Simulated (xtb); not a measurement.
# triplet C5H7Br at 3 levels

Wanted: a comparison of 3 runs (GFN2-xTB, GFN0-xTB, GFN1-xTB) of triplet C5H7Br. 

Program for the calculation: xtb 6.7.1.

8 further runs of the same task are left out: 8 set aside as unsound or not needed.

## 1. The molecule

The species is C5H7Br (13 atoms), meant as a triplet with charge 0. SMILES of the parent species: `BrCCC1=CC1`. The shape is that of a GFN2-xTB optimisation. This is one conformer, not always the lowest. That shape belongs to the parent species and isn't relaxed for this state.

Bond lengths: Br1–C2 1.953 Å, C2–C3 1.524 Å, C3–C4 1.470 Å, C4–C5 1.299 Å, C4–C6 1.502 Å, C5–C6 1.504 Å, C2–H7 1.089 Å, C2–H8 1.090 Å, C3–H9 1.093 Å, C3–H10 1.095 Å, C5–H11 1.061 Å, C6–H12 1.085 Å, C6–H13 1.085 Å. Some angles: Br1–C2–C3 111.0°, C2–C3–C4 109.2°, C3–C4–C5 152.8°, C3–C4–C6 142.7°, C5–C4–C6 64.5°, C4–C5–C6 64.3°, C4–C6–C5 51.2°, Br1–C2–H7 106.6°, Br1–C2–H8 106.5°, C3–C2–H7 111.3°.

## 2. Energy and gradient at GFN2-xTB (run 1)

Input file .CHRG:

```
0
```

Input file .UHF:

```
2
```

Input file struc.xyz:

```xyz
13

Br    -2.57420000     2.29997000    -0.59455000
C     -1.51937000     0.72151000    -0.13452000
C     -0.06194000     0.90155000    -0.54193000
C      0.70116000    -0.29158000    -0.14850000
C      1.42859000    -1.33560000    -0.40859000
C      1.09207000    -1.12008000     1.04180000
H     -1.61637000     0.58618000     0.94205000
H     -1.97655000    -0.11928000    -0.65541000
H      0.01319000     1.05969000    -1.62126000
H      0.35052000     1.77962000    -0.03367000
H      1.95047000    -1.96155000    -1.08813000
H      0.35666000    -1.75976000     1.51942000
H      1.85577000    -0.76066000     1.72328000
```

Launch:

```
$ xtb struc.xyz --grad | tee out.txt
```

The log of the run:

```text
* xtb version 6.7.1
[...]
          :  # basis functions                  37          :
[...]
          :  # electrons                        34          :
[...]
          :  Hamiltonian                  GFN2-xTB          :
[...]
          :  net charge                          0          :
          :  unpaired electrons                  2          :
[...]
   *** convergence criteria satisfied after 29 iterations ***
[...]
         ::                     SUMMARY                     ::
         :::::::::::::::::::::::::::::::::::::::::::::::::::::
         :: total energy             -18.093431494971 Eh    ::
         :: gradient norm              0.217021317401 Eh/a0 ::
         :: HOMO-LUMO gap              0.839454209297 eV    ::
         ::.................................................::
         :: SCC energy               -18.346158476520 Eh    ::
         :: -> isotropic ES            0.006182331306 Eh    ::
         :: -> anisotropic ES          0.001220773486 Eh    ::
         :: -> anisotropic XC          0.000891088049 Eh    ::
         :: -> dispersion             -0.008044139411 Eh    ::
         :: repulsion energy           0.252726981550 Eh    ::
         :: add. restraining           0.000000000000 Eh    ::
         :: total charge               0.000000000000 e     ::
         :::::::::::::::::::::::::::::::::::::::::::::::::::::
[...]
        18        1.0000           -0.2281170              -6.2074 (HOMO)
        19                         -0.1972676              -5.3679 (LUMO)
[...]
          | TOTAL ENERGY              -18.093431494971 Eh   |
          | GRADIENT NORM               0.217021317401 Eh/α |
          | HOMO-LUMO GAP               0.839454209297 eV   |
           -------------------------------------------------
[...]
```

Standard error:

```text
normal termination of xtb
```

It took 0.03 s on 1 thread of Arm Neoverse V2, shared host.

## 3. Energy and forces at GFN0-xTB (run 2)

Input file xcontrol:

```
$chrg 0
$spin 2
$end
```

struc.xyz is that of step 2.

Launch:

```
$ xtb struc.xyz --gfn0 -I xcontrol --grad > run.log
```

The log of the run:

```text
* xtb version 6.7.1
[...]
          :  # basis functions                  44          :
[...]
          :  # electrons                        34          :
[...]
 Zeroth order Hamiltonian       ...        0 min,  0.000 sec ( 16.033%)
[...]
         ::                     SUMMARY                     ::
         :::::::::::::::::::::::::::::::::::::::::::::::::::::
         :: total energy             -17.845633664160 Eh    ::
         :: gradient norm              0.114912037928 Eh/a0 ::
         :: HOMO-LUMO gap              0.694040825277 eV    ::
         ::.................................................::
         :: H0 energy                -18.070902946424 Eh    ::
         :: repulsion energy           0.261951816509 Eh    ::
         :: electrostat energy        -0.032910511835 Eh    ::
         :: -> Gsolv                   0.000000000000 Eh    ::
         ::    -> Gsasa                0.000000000000 Eh    ::
         ::    -> Gshift               0.000000000000 Eh    ::
         :: dispersion energy         -0.003772022411 Eh    ::
         :: short-range corr.          0.000000000000 Eh    ::
         :: add. restraining           0.000000000000 Eh    ::
         :: total charge              -0.000000000000 e     ::
         :::::::::::::::::::::::::::::::::::::::::::::::::::::
[...]
        18        1.0000           -0.2611707              -7.1068 (HOMO)
        19        0.0000           -0.2356652              -6.4128 (LUMO)
[...]
          | TOTAL ENERGY              -17.845633664160 Eh   |
          | GRADIENT NORM               0.114912037928 Eh/α |
          | HOMO-LUMO GAP               0.694040825277 eV   |
           -------------------------------------------------
[...]
```

Standard error:

```text
normal termination of xtb
```

Run time: 0.022 s. Hardware: 1 thread of Arm Neoverse V2, shared host.

## 4. Energy and gradient at GFN1-xTB (run 3)

Input file coord:

```
$coord angs
    -2.5742000     2.2999700    -0.5945500  Br
    -1.5193700     0.7215100    -0.1345200  C
    -0.0619400     0.9015500    -0.5419300  C
     0.7011600    -0.2915800    -0.1485000  C
     1.4285900    -1.3356000    -0.4085900  C
     1.0920700    -1.1200800     1.0418000  C
    -1.6163700     0.5861800     0.9420500  H
    -1.9765500    -0.1192800    -0.6554100  H
     0.0131900     1.0596900    -1.6212600  H
     0.3505200     1.7796200    -0.0336700  H
     1.9504700    -1.9615500    -1.0881300  H
     0.3566600    -1.7597600     1.5194200  H
     1.8557700    -0.7606600     1.7232800  H
$end
```

Launch:

```
$ xtb coord --gfn 1 --uhf 2 --grad > xtb.out
```

The log of the run:

```text
* xtb version 6.7.1
[...]
          :  # basis functions                  44          :
[...]
          :  # electrons                        34          :
[...]
          :  Hamiltonian                  GFN1-xTB          :
[...]
          :  net charge                          0          :
          :  unpaired electrons                  2          :
[...]
   *** convergence criteria satisfied after 18 iterations ***
[...]
         ::                     SUMMARY                     ::
         :::::::::::::::::::::::::::::::::::::::::::::::::::::
         :: total energy             -17.961707309951 Eh    ::
         :: gradient norm              0.198587643135 Eh/a0 ::
         :: HOMO-LUMO gap              0.678113533956 eV    ::
         ::.................................................::
         :: SCC energy               -18.204038238346 Eh    ::
         :: -> electrostatic           0.002885882050 Eh    ::
         :: repulsion energy           0.247303153731 Eh    ::
         :: dispersion energy         -0.004972225336 Eh    ::
         :: halogen bond corr.         0.000000000000 Eh    ::
         :: add. restraining           0.000000000000 Eh    ::
         :: total charge               0.000000000000 e     ::
         :::::::::::::::::::::::::::::::::::::::::::::::::::::
[...]
        18        1.0000           -0.2465210              -6.7082 (HOMO)
        19        0.0000           -0.2216008              -6.0301 (LUMO)
[...]
          | TOTAL ENERGY              -17.961707309951 Eh   |
          | GRADIENT NORM               0.198587643135 Eh/α |
          | HOMO-LUMO GAP               0.678113533956 eV   |
           -------------------------------------------------
[...]
```

Standard error:

```text
normal termination of xtb
```

It took 0.03 s on 1 thread of Arm Neoverse V2, shared host.

## 5. All runs side by side

```
run     level  energy (Eh)  dipole moment (D)  HOMO energy (eV)  LUMO energy (eV)  wall time
  1  GFN2-xTB   -18.093431               5.35             -6.21             -5.37     0.03 s
  2  GFN0-xTB   -17.845634               6.01             -7.11             -6.41    0.022 s
  3  GFN1-xTB   -17.961707               2.74             -6.71             -6.03     0.03 s
```

## 6. What came out

| quantity | value |
| --- | --- |
| run 3: total energy | -17.96171 Eh |
| run 3: dipole moment | 2.74 D |
| run 3: HOMO energy (partly filled) | -6.71 eV |
| run 3: LUMO energy | -6.03 eV |
| run 3: dispersion energy | -13.05 kJ/mol |
| run 3: largest force on an atom | 7.132 eV/Å |

The dipole moment (its size) runs from 2.74 D (GFN1-xTB) to 6.01 D (GFN0-xTB). The two dipoles point in opposite directions. Force-field and semi-empirical energies have zeros of their own, so their totals don't compare. All runs together took 0.082 s, the longest 0.03 s.
